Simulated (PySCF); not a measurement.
**NEVPT2(8,7)/SBKJC (core potential) run of SbH3 (SMILES [H][Sb]([H])[H])**

Aim: the energy change on altering one bond length of SbH3 at NEVPT2(8,7)/SBKJC (core potential), from 2 runs. Input form: a Python script.

Program for the calculation: PySCF 2.14.0.

7 further runs of the same task are left out: 7 set aside as unsound or not needed.

### 1 Starting point

SbH3: 4 atoms, total charge 0, spin state singlet. SMILES: `[H][Sb]([H])[H]`. Geometry: a GFN2-xTB relaxation, a rough one for these elements and not checked as a minimum.

Bond lengths: Sb1–H2 1.686 Å, Sb1–H3 1.685 Å, Sb1–H4 1.686 Å. Angles: H2–Sb1–H3 88.9°, H2–Sb1–H4 88.6°, H3–Sb1–H4 88.8°.

### 2 A single-point energy at NEVPT2(8,7)/SBKJC (core potential)

Input file calc.py:

```python
import numpy
from pyscf import gto, scf, mp, mcscf, mrpt

system = gto.Mole()
system.atom = '''
Sb    -0.010186     0.013152     1.408432
H      2.575338    -0.058506    -0.450511
H     -1.240889     2.250928    -0.494012
H     -1.324263    -2.205575    -0.463909
'''
system.unit = 'bohr'
system.spin = 0
system.charge = 0
system.basis = 'sbkjc'
system.verbose = 4
system.max_memory = 1860
system.ecp = {'Sb': 'sbkjc'}
system.build()

mf = scf.RHF(system)
mf.conv_tol = 1e-10
mf.kernel()
if not mf.converged:
    mf = mf.newton().run(mf.mo_coeff, mf.mo_occ)

pt = mp.MP2(scf.addons.convert_to_uhf(mf)).run()
noons, natorbs = mcscf.addons.make_natural_orbitals(pt)
print('natural occupations', numpy.round(noons[:40], 4))
cas = mcscf.CASSCF(mf, 7, 8)
cas.fix_spin_(ss=0.0)
cas.natorb = True
cas.kernel(natorbs)
e_pt2 = mrpt.NEVPT(cas).kernel()
etot = cas.e_tot + e_pt2
print(f'total energy: {etot:.8f} hartree')
```

Command:

```
$ OMP_NUM_THREADS=1 python calc.py
```

What it wrote:

```text
PySCF version 2.14.0

[INPUT] num. atoms = 4
[INPUT] num. electrons = 8
[INPUT] charge = 0
[INPUT] spin (= nelec alpha-beta = 2S) = 0
[INPUT] symmetry False subgroup None
[INPUT] Mole.unit = bohr
[INPUT] Symbol           X                Y                Z      unit          X                Y                Z       unit  Magmom
[INPUT]  1 Sb    -0.005390199070   0.006959738678   0.745310117530 AA   -0.010186000000   0.013152000000   1.408432000000 Bohr   0.0
[INPUT]  2 H      1.362810180016  -0.030960041902  -0.238400154469 AA    2.575338000000  -0.058506000000  -0.450511000000 Bohr   0.0
[INPUT]  3 H     -0.656650180081   1.191139801022  -0.261419892321 AA   -1.240889000000   2.250928000000  -0.494012000000 Bohr   0.0
[INPUT]  4 H     -0.700769800865  -1.167140026975  -0.245490070741 AA   -1.324263000000  -2.205575000000  -0.463909000000 Bohr   0.0

[... 40 lines left out ...]
converged SCF energy = -6.96387390449992
[... 33 lines left out ...]
sorting_mo_energy = False
[... 18 lines left out ...]
1-step CASSCF converged in   2 macro ( 13 JK   5 micro) steps
[... 3 lines left out ...]
Natural orbital (expansion on meta-Lowdin AOs) in CAS space
[... 23 lines left out ...]
CASSCF energy = -7.02143663866200
[... 7 lines left out ...]
Natural orbital (expansion on meta-Lowdin AOs) in CAS space
[... 31 lines left out ...]
Nevpt2 Energy = -0.011815864748715
total energy: -7.03325250 hartree
```

Run time: 1.1 s. Hardware: 1 thread of Arm Neoverse V2, shared host; peak memory 0.12 GiB.

### 3 The distorted shape, same level

Input file job.py:

```python
import numpy
from pyscf import gto, scf, mp, mcscf, mrpt

molecule = gto.Mole()
molecule.atom = '''
Sb    -0.527343     0.027486     1.780258
H      2.575338    -0.058506    -0.450511
H     -1.758046     2.265262    -0.122186
H     -1.841421    -2.191241    -0.092083
'''
molecule.charge = 0
molecule.spin = 0
molecule.max_memory = 1860
molecule.verbose = 4
molecule.basis = 'sbkjc'
molecule.ecp = {'Sb': 'sbkjc'}
molecule.unit = 'bohr'
molecule.build()

mf = scf.RHF(molecule)
mf.conv_tol = 1e-10
mf.kernel()
if not mf.converged:
    mf = mf.newton().run(mf.mo_coeff, mf.mo_occ)

pt = mp.MP2(scf.addons.convert_to_uhf(mf)).run()
noons, natorbs = mcscf.addons.make_natural_orbitals(pt)
print('natural occupations', numpy.round(noons[:40], 4))
cas = mcscf.CASSCF(mf, 7, 8)
cas.fix_spin_(ss=0.0)
cas.natorb = True
cas.kernel(natorbs)
e_pt2 = mrpt.NEVPT(cas).kernel()
energy = cas.e_tot + e_pt2
print('E(%s) = %.9f' % ('NEVPT2', energy))
```

Command:

```
$ OMP_NUM_THREADS=1 python job.py
```

What it wrote:

```text
PySCF version 2.14.0

[INPUT] num. atoms = 4
[INPUT] num. electrons = 8
[INPUT] charge = 0
[INPUT] spin (= nelec alpha-beta = 2S) = 0
[INPUT] symmetry False subgroup None
[INPUT] Mole.unit = bohr
[INPUT] Symbol           X                Y                Z      unit          X                Y                Z       unit  Magmom
[INPUT]  1 Sb    -0.279057897938   0.014544964819   0.942071963158 AA   -0.527343000000   0.027486000000   1.780258000000 Bohr   0.0
[INPUT]  2 H      1.362810180016  -0.030960041902  -0.238400154469 AA    2.575338000000  -0.058506000000  -0.450511000000 Bohr   0.0
[INPUT]  3 H     -0.930317878949   1.198725027163  -0.064658046693 AA   -1.758046000000   2.265262000000  -0.122186000000 Bohr   0.0
[INPUT]  4 H     -0.974438028910  -1.159554800834  -0.048728225113 AA   -1.841421000000  -2.191241000000  -0.092083000000 Bohr   0.0

[... 42 lines left out ...]
converged SCF energy = -6.94487076233646
[... 33 lines left out ...]
sorting_mo_energy = False
[... 18 lines left out ...]
1-step CASSCF converged in   2 macro ( 14 JK   5 micro) steps
[... 3 lines left out ...]
Natural orbital (expansion on meta-Lowdin AOs) in CAS space
[... 23 lines left out ...]
CASSCF energy = -7.01085929356269
[... 7 lines left out ...]
Natural orbital (expansion on meta-Lowdin AOs) in CAS space
[... 31 lines left out ...]
Nevpt2 Energy = -0.011618663317244
E(NEVPT2) = -7.022477957
```

Run time: 1 s. Hardware: 1 thread of Arm Neoverse V2, shared host; peak memory 0.12 GiB.

### 4 Summary of results

Level: NEVPT2(8,7)/SBKJC (core potential).

```
                                                          quantity        value
                                         first shape: total energy  -7.03325 Eh
                 first shape: dipole moment (Hartree–Fock density)       0.28 D
                  first shape: HOMO energy (Hartree–Fock orbitals)     -9.88 eV
                  first shape: LUMO energy (Hartree–Fock orbitals)      2.92 eV
                first shape: HOMO–LUMO gap (Hartree–Fock orbitals)     12.81 eV
                                     distorted shape: total energy  -7.02248 Eh
             distorted shape: dipole moment (Hartree–Fock density)       0.73 D
              distorted shape: HOMO energy (Hartree–Fock orbitals)     -9.93 eV
              distorted shape: LUMO energy (Hartree–Fock orbitals)      2.06 eV
            distorted shape: HOMO–LUMO gap (Hartree–Fock orbitals)     11.99 eV
energy change with the Sb1–H2 bond stretched from 1.686 to 2.023 Å     0.293 eV
```

**Reading.** With the Sb1–H2 bond stretched from 1.686 to 2.023 Å the energy rises by 0.29 eV (28.3 kJ/mol). The first shape isn't relaxed at this level, so the change isn't measured from a minimum. Mulliken charges (distorted shape) of the mean-field density run from -0.16 on H3 to +0.45 on Sb1; they depend strongly on the basis.
